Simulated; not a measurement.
# DyBi: the cost of one run

Program: an electronic-structure code. Level of theory: DFT PBE, scalar-relativistic, plane waves, PAW; 4f electrons in the core of a trivalent norm-conserving potential. These are calculated values, not measurements.

### 1 Starting point

Symmetry: Pm-3m, No. 221, cubic system. Conventional cell: a = 3.809 Å, b = 3.809 Å, c = 3.809 Å, α = 90.00°, β = 90.00°, γ = 90.00°. Dy (site symmetry m-3m) is surrounded by 8 Bi at 3.30 Å. Bi (site symmetry m-3m) is surrounded by 8 Dy at 3.30 Å.

Structure file:

```
Dy Bi
1.0
     3.80910    0.00000    0.00000
     0.00000    3.80910    0.00000
     0.00000    0.00000    3.80910
Dy Bi
1 1
Direct
  0.50000 0.50000 0.50000
  0.00000 0.00000 0.00000
```

A structure generator made this guess: species swapped into a database cell of NdHg (Pm-3m, No. 221), with Dy on the Nd sites and Bi on the Hg sites. The dimensions are guesses.

### 2 Probe: one point on a coarse mesh

input.yaml reads:

```yaml
crystal:
  lattice:
    - [3.80910183, 0.0, 0.0]
    - [0.0, 3.80910183, 0.0]
    - [0.0, 0.0, 3.80910183]
  atoms:
    - { symbol: Dy, position: [0.5, 0.5, 0.5] }
    - { symbol: Bi, position: [0.0, 0.0, 0.0] }
basis:
  ecutwfc: 630
kpoints:
  mp_grid: { grid: [4, 4, 4] }
hamiltonian:
  xc: pbe
  pseudopotentials:
    kind: paw
    paw: { Dy: "pseudopotentials/pbe/nc/lanthanide_3plus/Dy.nc.paw" }
scf:
  occupations: { method: gaussian, width: 0.1 }
  lower_state_search: "off"
output:
  forces: true
  stress: true
  eigenvalues: true
```

On the command line:

```
$ dft run input.yaml --threads 1 --pin off --max-ram 2560MiB --backend cpu --events-out ev --progress --plain --runs-dir out
```

Q: Estimate wall time and peak memory on 1 thread of Intel Xeon at 2.70GHz, shared host.

About 1.8 s, with a peak of 0.31 GiB.
